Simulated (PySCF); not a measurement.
# CH₃O₂Si−, an ion with solvent molecules: structure

Computed with PySCF 2.14.0; each step states its level. No surroundings beyond the atoms listed, unless a continuum is named. Atoms count from 0, parts from 1.

## (1) The system as given

7 atoms, charge -1, multiplicity 1; geometry: GFN2-xTB. Parts: 1 = atoms 0–3, `[SiH3-]`, charge -1; 2 = atoms 4–6, `O=C=O`, charge 0.

## (2) Relaxing the molecule at PBE0-D3(BJ)/def2-SVPD

What the job is given:

```
{"job": {"xc": "PBE0", "basis": "def2-SVPD", "d3": "d3bj", "grid": 2, "kind": "geom", "shake": 0.01}, "charge": -1, "multiplicity": 1, "parts": [{"atoms": "0-3", "charge": -1, "multiplicity": 1}, {"atoms": "4-6", "charge": 0, "multiplicity": 1}]}
Si     0.375368     0.251290    -0.245234
H      0.326880     1.057255     0.466910
H      1.028878    -0.525272    -0.151756
H     -0.345298     0.244821    -1.023267
O      1.882304     2.708854    -1.244691
C      2.228555     1.723933    -1.677531
O      2.681021     0.786371    -2.173441
```

Launch:

```
$ OMP_NUM_THREADS=1 python cluster_run.py task.json out
```

One launch serves the whole session: the jobs run in the order shown.

Q: Estimate the wall time and peak memory of this job on 1 thread of Intel Xeon Platinum 8488C, shared host.

About 2.5 min, with a peak of 0.52 GiB.
